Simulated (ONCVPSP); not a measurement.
**Sb: generating and testing an ONCV potential**

Task: generate the file, and judge it by its errors in other configurations, its logarithmic derivatives, its ghosts and its cutoff.

Program: ONCVPSP 4.0.1. Reference atom: PBEsol, scalar-relativistic, spherical and spin-unpolarised. All values are calculated.

## Step 1: Starting point

The settings as typed:

```
element                 : antimony (Sb, Z = 51)
type                    : optimised norm-conserving Vanderbilt (ONCV)
frozen core             : [Kr]
valence charge          : 15
reference configuration : 4d10 5s1.5 5p3.5
partial waves           : 5s: rc 2.00 bohr, ncon 3, nbas 6, qcut 3 1/bohr, 2 projectors, debl 1.5 Ha; 5p: rc 2.30 bohr, ncon 3, nbas 6, qcut 3.4 1/bohr, 2 projectors, debl 1.3 Ha; 4d: rc 1.20 bohr, ncon 4, nbas 9, qcut 11.4 1/bohr, 2 projectors, debl 3.8 Ha
local potential         : polynomial inside 1.20 bohr (lpopt 5, dvloc0 0 Ha)
core correction         : not asked for
```

An earlier all-electron run gives the scale for the radii.

All-electron outer shells of the reference configuration (PBEsol, scalar-relativistic, ld1.x):

```tsv
shell	level (eV)	outermost node (bohr)	outermost maximum (bohr)
4s	-149.36	0.39	0.73
4p	-102.37	0.39	0.76
4d	-34.16	0.38	0.84
5s	-13.28	0.95	1.88
5p	-5.14	1.04	2.32
```

## Step 2: Generating the potential

File Sb.dat:

```
# ATOM AND REFERENCE CONFIGURATION
# atsym  z   nc   nv     iexc    psfile
  Sb 51.00    8    3  -116133      upf
#
#   n    l    f
    1    0    2.00
    2    0    2.00
    2    1    6.00
    3    0    2.00
    3    1    6.00
    3    2   10.00
    4    0    2.00
    4    1    6.00
    4    2   10.00
    5    0    1.50
    5    1    3.50
#
# PSEUDOPOTENTIAL AND OPTIMIZATION
# lmax
    2
#
#   l,   rc,      ep,       ncon, nbas, qcut
    0    2.00    0.00    3    6    3.00
    1    2.30    0.00    3    6    3.40
    2    1.20    0.00    4    9   11.40
#
# LOCAL POTENTIAL
# lloc, lpopt,  rc(5),   dvloc0
    4    5    1.20    0.00
#
# VANDERBILT-KLEINMAN-BYLANDER PROJECTORs
# l, nproj, debl
    0    2    1.50
    1    2    1.30
    2    2    3.80
#
# MODEL CORE CHARGE
# icmod, fcfact, rcfact
    0    0.00    0.00
#
# LOG DERIVATIVE ANALYSIS
# epsh1, epsh2, depsh
   -3.00    5.00    0.02
#
# OUTPUT GRID
# rlmax, drl
    6.00    0.01
#
# TEST CONFIGURATIONS
# ncnf
    4
# nvcnf
#   n    l    f
    3
    4    2   10.00
    5    0    2.00
    5    1    3.00
#
    3
    4    2   10.00
    5    0    2.00
    5    1    2.00
#
    3
    4    2   10.00
    5    0    2.00
    5    1    1.00
#
    3
    4    2   10.00
    5    0    1.00
    5    1    0.00
#
```

On the command line:

```sh
$ oncvpsp.x < Sb.dat > Sb.out
```

The output, Sb.out (without the consistency checks and plot data):

```text
ONCVPSP  (Optimized Norm-Conservinng Vanderbilt PSeudopotential)
scalar-relativistic version 4.0.1

#   n    l    f        energy (Ha)
    1    0    2.00    -1.1131702E+03
    2    0    2.00    -1.6942396E+02
    2    1    6.00    -1.5212721E+02
    3    0    2.00    -3.3228870E+01
    3    1    6.00    -2.7591528E+01
    3    2   10.00    -1.8983496E+01
    4    0    2.00    -5.4889746E+00
    4    1    6.00    -3.7619767E+00
    4    2   10.00    -1.2553296E+00
    5    0    1.50    -4.8816388E-01
    5    1    3.50    -1.8890311E-01

Reference configufation results
  iterations    25
  all-electron total energy (Ha)   -6.47847960D+03

Begin loop to  construct optimized pseudo wave functions
and semi-local pseudopoentials for all angular momenta

   Wellstate for l =  0  n =  6
     eigenvalue =   1.0118
     asymptotic potential =   1.5118
     half-point radius =  3.2240

Calculating optimized projector #   1

 for l=   0

    Fraction of norm inside rc  0.435512
    Optimizing pswf for qcut=   2.99 a_B^-1,  ecut=   4.47 Ha
    Residual kinetic energy error=  6.78D-03 Ha

    Energy error per electron        Cutoff
         Ha          eV             Ha
         0.01000     0.27211        4.04
         0.00100     0.02721       17.57
         0.00010     0.00272       29.32
         0.00001     0.00027       61.31

Calculating optimized projector #   2

 for l=   0

    Fraction of norm inside rc  0.215858
    Optimizing pswf for qcut=   2.99 a_B^-1,  ecut=   4.47 Ha
    Residual kinetic energy error=  4.01D-02 Ha

    Energy error per electron        Cutoff
         Ha          eV             Ha
         0.01000     0.27211        5.77
         0.00100     0.02721       13.74
         0.00010     0.00272       26.82
         0.00001     0.00027       62.53

   Wellstate for l =  1  n =  6
     eigenvalue =   1.1111
     asymptotic potential =   1.6111
     half-point radius =  3.6025

Calculating optimized projector #   1

 for l=   1

    Fraction of norm inside rc  0.342191
    Optimizing pswf for qcut=   3.41 a_B^-1,  ecut=   5.80 Ha
    Residual kinetic energy error=  5.11D-04 Ha

    Energy error per electron        Cutoff
         Ha          eV             Ha
         0.01000     0.27211        1.60
         0.00100     0.02721        5.03
         0.00010     0.00272       16.89
         0.00001     0.00027       29.53

Calculating optimized projector #   2

 for l=   1

    Fraction of norm inside rc  0.269665
    Optimizing pswf for qcut=   3.41 a_B^-1,  ecut=   5.80 Ha
    Residual kinetic energy error=  5.19D-03 Ha

    Energy error per electron        Cutoff
         Ha          eV             Ha
         0.01000     0.27211        5.12
         0.00100     0.02721        7.61
         0.00010     0.00272       18.94
         0.00001     0.00027       33.16

   Wellstate for l =  2  n =  6
     eigenvalue =   2.5447
     asymptotic potential =   3.0447
     half-point radius =  3.0244

Calculating optimized projector #   1

 for l=   2

    Fraction of norm inside rc  0.712444
    Optimizing pswf for qcut=  11.41 a_B^-1,  ecut=  65.04 Ha
    Residual kinetic energy error=  3.12D-06 Ha

    Energy error per electron        Cutoff
         Ha          eV             Ha
         0.01000     0.27211       38.21
         0.00100     0.02721       47.71
         0.00010     0.00272       55.26
         0.00001     0.00027       62.02

Calculating optimized projector #   2

 for l=   2

    Fraction of norm inside rc  0.058324
    Optimizing pswf for qcut=  11.41 a_B^-1,  ecut=  65.04 Ha
    Residual kinetic energy error=  2.98D-06 Ha

    Energy error per electron        Cutoff
         Ha          eV             Ha
         0.01000     0.27211       34.26
         0.00100     0.02721       45.50
         0.00010     0.00272       54.28
         0.00001     0.00027       61.76

Construct Vanderbilt / Kleinmman-Bylander projectors

B matrix Hermiticity error, ll=   0
   1   2    1.3879E-04

  Orthonormal projector coefficients  1.0004E+01  1.1914E+00

B matrix Hermiticity error, ll=   1
   1   2    9.0727E-05

  Orthonormal projector coefficients  6.2310E+00  5.7908E-01

B matrix Hermiticity error, ll=   2
   1   2   -6.0357E-04

  Orthonormal projector coefficients -2.0786E+00 -4.7095E-01

Pseudoatom total energy  -80.362972

Diagnostic tests using Vanderbilt-Kleinman-Bylander pseudopotentials
  1 or more projectors used as specified by nproj input data

   l    rcore       rmatch      e in        delta e   norm test  slope test

   0   2.0029607   2.0637749  -0.4881639   0.0000511   1.0000671   1.0005805
   0   2.0029607   2.0637749   1.0118361   0.0000529   1.0002536   1.0002536

   1   2.3121923   2.3823955  -0.1889031   0.0000204   1.0000444   1.0016303
   1   2.3121923   2.3823955   1.1110969   0.0000171   1.0000196   1.0000196

   2   1.2046033   1.2411777  -1.2553296  -0.0000654   1.0001896   1.0001847
   2   1.2046033   1.2411777   2.5446704  -0.0000726   1.0005422   1.0005422

 Testing for bound ghosts
   n   l    E NL Schr. Eq   E Basis Diag.   E Cutoff

       0                       -3.300181     31.22  WARNING - GHOST(-)
   1   0       -0.488113       -0.486756     31.22

   2   1       -0.188883       -0.185041     28.61

   3   2       -1.255395       -1.254381    305.62

 Testing for highly-localized positive-energy ghosts
       l    <radius>/rc     E Basis Diag.   E Cutoff

       1        0.295386        0.855493     28.61  WARNING - GHOST(+)

Test configuration 0

   n   l     f        eae           eps        diff
   1   0  2.0000-1113.17023802
   2   0  2.0000 -169.42395852
   2   1  6.0000 -152.12721433
   3   0  2.0000  -33.22887021
   3   1  6.0000  -27.59152826
   3   2 10.0000  -18.98349608
   4   0  2.0000   -5.48897462
   4   1  6.0000   -3.76197671
   4   2 10.0000   -1.25532956   -1.25539496   -6.54D-05
   5   0  1.5000   -0.48816388   -0.48811275    5.11D-05
   5   1  3.5000   -0.18890311   -0.18888275    2.04D-05

    Total energies and differences
      AE_ref= -6.47847960D+03  AE_tst= -6.47847960D+03  dif=  0.00D+00
      PS_ref= -8.03629722D+01  PS_tst= -8.03629722D+01  dif= -2.84D-14
      PSP excitation error=  2.84D-14

Test configuration 1

   n   l     f        eae           eps        diff
   1   0  2.0000-1113.14261742
   2   0  2.0000 -169.39683979
   2   1  6.0000 -152.10016207
   3   0  2.0000  -33.20139538
   3   1  6.0000  -27.56407027
   3   2 10.0000  -18.95607847
   4   0  2.0000   -5.46164435
   4   1  6.0000   -3.73480523
   4   2 10.0000   -1.22926478   -1.22869947    5.65D-04
   5   0  2.0000   -0.47319649   -0.47313609    6.04D-05
   5   1  3.0000   -0.17802957   -0.17803799   -8.42D-06

    Total energies and differences
      AE_ref= -6.47847960D+03  AE_tst= -6.47862820D+03  dif= -1.49D-01
      PS_ref= -8.03629722D+01  PS_tst= -8.05115612D+01  dif= -1.49D-01
      PSP excitation error= -1.27D-05

Test configuration 2

   n   l     f        eae           eps        diff
   1   0  2.0000-1113.45979477
   2   0  2.0000 -169.71247864
   2   1  6.0000 -152.41598657
   3   0  2.0000  -33.51649058
   3   1  6.0000  -27.87918025
   3   2 10.0000  -19.27116163
   4   0  2.0000   -5.77575994
   4   1  6.0000   -4.04882075
   4   2 10.0000   -1.54230101   -1.54033171    1.97D-03
   5   0  2.0000   -0.76106179   -0.76102227    3.95D-05
   5   1  2.0000   -0.44211936   -0.44222532   -1.06D-04

    Total energies and differences
      AE_ref= -6.47847960D+03  AE_tst= -6.47832155D+03  dif=  1.58D-01
      PS_ref= -8.03629722D+01  PS_tst= -8.02047859D+01  dif=  1.58D-01
      PSP excitation error= -1.34D-04

Test configuration 3

   n   l     f        eae           eps        diff
   1   0  2.0000-1113.83132742
   2   0  2.0000 -170.08090908
   2   1  6.0000 -152.78477244
   3   0  2.0000  -33.88378005
   3   1  6.0000  -28.24649626
   3   2 10.0000  -19.63843696
   4   0  2.0000   -6.14078855
   4   1  6.0000   -4.41355695
   4   2 10.0000   -1.90490443   -1.90066764    4.24D-03
   5   0  2.0000   -1.08434701   -1.08443734   -9.03D-05
   5   1  1.0000   -0.73967346   -0.74003745   -3.64D-04

    Total energies and differences
      AE_ref= -6.47847960D+03  AE_tst= -6.47773311D+03  dif=  7.46D-01
      PS_ref= -8.03629722D+01  PS_tst= -7.96159816D+01  dif=  7.47D-01
      PSP excitation error= -5.03D-04

Test configuration 4

   n   l     f        eae           eps        diff
   1   0  2.0000-1114.75316274
   2   0  2.0000 -170.99033661
   2   1  6.0000 -153.69523914
   3   0  2.0000  -34.78981715
   3   1  6.0000  -29.15257463
   3   2 10.0000  -20.54432095
   4   0  2.0000   -7.03709921
   4   1  6.0000   -5.30795403
   4   2 10.0000   -2.78810441   -2.77886254    9.24D-03
   5   0  1.0000   -1.82900467   -1.82861661    3.88D-04

    Total energies and differences
      AE_ref= -6.47847960D+03  AE_tst= -6.47520553D+03  dif=  3.27D+00
      PS_ref= -8.03629722D+01  PS_tst= -7.70872571D+01  dif=  3.28D+00
      PSP excitation error= -1.64D-03
```

Run time: 3.2 s. Hardware: 1 thread of Intel Xeon 6975P-C, shared host.

All-electron and pseudo partial waves u(r) = r·R(r), from the program's wave files:

| r (bohr) | 4d AE | 4d PS | 5p AE | 5p PS |
| --- | --- | --- | --- | --- |
| 0.115 | -0.3948 | 0.0154 | -0.0290 | 0.0029 |
| 0.230 | -0.5391 | 0.1100 | 0.1835 | 0.0115 |
| 0.345 | -0.1396 | 0.3100 | 0.0692 | 0.0261 |
| 0.460 | 0.3693 | 0.5747 | -0.1353 | 0.0470 |
| 0.575 | 0.7591 | 0.8267 | -0.2646 | 0.0742 |
| 0.690 | 0.9830 | 1.0011 | -0.2885 | 0.1075 |
| 0.805 | 1.0682 | 1.0745 | -0.2315 | 0.1462 |
| 0.920 | 1.0599 | 1.0625 | -0.1283 | 0.1895 |
| 1.035 | 0.9965 | 0.9968 | -0.0061 | 0.2364 |
| 1.150 | 0.9055 | 0.9054 | 0.1174 | 0.2857 |
| 1.265 | 0.8043 | 0.8042 | 0.2320 | 0.3366 |
| 1.380 | 0.7033 | 0.7032 | 0.3329 | 0.3881 |
| 1.495 | 0.6082 | 0.6081 | 0.4182 | 0.4393 |
| 1.610 | 0.5218 | 0.5217 | 0.4879 | 0.4887 |
| 1.725 | 0.4451 | 0.4450 | 0.5431 | 0.5349 |
| 1.840 | 0.3780 | 0.3779 | 0.5851 | 0.5757 |
| 1.955 | 0.3199 | 0.3198 | 0.6155 | 0.6089 |
| 2.070 | 0.2701 | 0.2700 | 0.6358 | 0.6329 |
| 2.185 | 0.2275 | 0.2275 | 0.6475 | 0.6469 |
| 2.300 | 0.1913 | 0.1913 | 0.6519 | 0.6518 |
| 2.415 | 0.1607 | 0.1606 | 0.6501 | 0.6501 |
| 2.530 | 0.1347 | 0.1347 | 0.6433 | 0.6433 |
| 2.645 | 0.1129 | 0.1129 | 0.6325 | 0.6324 |
| 2.760 | 0.0945 | 0.0945 | 0.6183 | 0.6183 |
| 2.875 | 0.0791 | 0.0791 | 0.6015 | 0.6015 |
| 2.990 | 0.0661 | 0.0661 | 0.5828 | 0.5828 |

## Step 3: Transferability, from the output's test configurations

Energies count from the reference configuration 4d10 5s1.5 5p3.5; the error is all-electron less pseudo.

```csv
valence configuration,charge,ΔE all-electron (eV),error AE − PS (meV)
4d10 5s2 5p3,0,-4.044,-0.3
4d10 5s2 5p2,+1,4.301,-3.6
4d10 5s2 5p1,+2,20.313,-14
4d10 5s1 5p0,+4,89.092,-45
```

## Step 4: Does it scatter like the atom?

Taken from the files of the generation run. The phase is arctan(r·R′/R) of the radial function R, unwrapped, with energies in Ha. A pole is an energy at which the radial function vanishes at the test radius. The pseudo phase is shifted by a multiple of π to meet the all-electron one at the reference energy. Levels narrower than the energy grid can be missing from the poles. The last column is the largest difference on the grid between −0.5 and +0.5 Ha.

| channel | radius (bohr) | reference (Ha) | poles AE | poles PS | window around the reference with phases within 0.05 rad (Ha) | largest difference near zero (rad) |
| --- | --- | --- | --- | --- | --- | --- |
| s | 2.03 | -0.49 | 1.38 | 1.38 | below 3.6 | 0.000 |
| p | 2.34 | -0.19 | 1.23 | 0.84, 1.23 | below 0.8 | 0.000 |
| d | 1.22 | -1.26 | 0.92 | 0.92 | the whole range | 0.000 |

Phases (rad) along the scan:

| E (Ha) | p AE | p PS | s AE | s PS |
| --- | --- | --- | --- | --- |
| -2.98 | 1.336 | 1.332 | 1.241 | 1.245 |
| -2.54 | 1.303 | 1.300 | 1.180 | 1.181 |
| -2.10 | 1.257 | 1.254 | 1.080 | 1.080 |
| -1.66 | 1.181 | 1.179 | 0.888 | 0.887 |
| -1.22 | 1.035 | 1.033 | 0.429 | 0.429 |
| -0.78 | 0.647 | 0.645 | -0.474 | -0.474 |
| -0.34 | -0.450 | -0.450 | -1.071 | -1.071 |
| 0.10 | -1.172 | -1.172 | -1.316 | -1.316 |
| 0.54 | -1.409 | -1.409 | -1.440 | -1.440 |
| 0.98 | -1.524 | -4.665 | -1.518 | -1.518 |
| 1.42 | -1.602 | -4.744 | -1.576 | -1.576 |
| 1.86 | -1.674 | -4.815 | -1.626 | -1.627 |
| 2.30 | -1.763 | -4.902 | -1.676 | -1.678 |
| 2.74 | -1.919 | -5.052 | -1.735 | -1.739 |
| 3.18 | -2.380 | -5.488 | -1.815 | -1.828 |
| 3.62 | -3.756 | -6.869 | -1.952 | -1.999 |
| 4.06 | -4.325 | -7.470 | -2.264 | -2.509 |
| 4.50 | -4.493 | -7.643 | -3.143 | -3.799 |
| 4.94 | -4.573 | -7.725 | -4.024 | -4.337 |

## Step 5: Convergence and ghost test

From the same output: the cutoffs (Ha) at which the residual kinetic energy of the hardest occupied pseudo-wave falls to 1 and 0.1 mHa per electron are 48 Ha and 55 Ha.

The program's own ghost test: GHOST(-) flagged for s at -89.8 eV; GHOST(+) flagged for p at 23.3 eV.

Cutoff (Ha) at which the first wave of each channel reaches a given error (Ha per electron):

| error | s | p | d |
| --- | --- | --- | --- |
| 1.0e-02 | 4.0 | 1.6 | 38.2 |
| 3.2e-03 | 6.8 | 3.3 | 43.1 |
| 1.0e-03 | 17.6 | 5.0 | 47.7 |
| 3.2e-04 | 21.6 | 7.3 | 51.6 |
| 1.0e-04 | 29.3 | 16.9 | 55.3 |
| 3.2e-05 | 39.6 | 20.7 | 58.5 |
| 1.0e-05 | 61.3 | 29.5 | 62.0 |

## Step 6: Outcome

| quantity | value |
| --- | --- |
| cutoffs for 1 and 0.1 mHa per electron, occupied waves | 48 Ha and 55 Ha |
| bound ghosts | s at -89.80 eV |
| GHOST(+) flags | p at 23 eV |
| largest test error (AE − PS) | -45 meV, for 4d10 5s1 5p0 |
| largest phase difference near zero energy, channels read | 0.000 rad |

It has a bound ghost (s), a state that the atom doesn't have, and that rules the file out. The worst unpolarised test, 4d10 5s1 5p0, is off by 45 meV on 89.1 eV; by total energies transferability rates as fair. That test lies far up in energy; among those under 40 eV, nearer to bonding, the largest error is 14 meV. By its cutoff, 48 Ha for the looser tolerance, it is hard. At the looser tolerance the 4d wave is the slowest; 5s needs 18 Ha. Near zero energy the phases of the channels with partial waves agree within 0.001 rad. The pseudo curves have a pole with no partner nearby in the atom's: p at 0.84 Ha. At positive energy that is a spurious or a displaced resonance. The program also flags highly localised states, GHOST(+) (p).
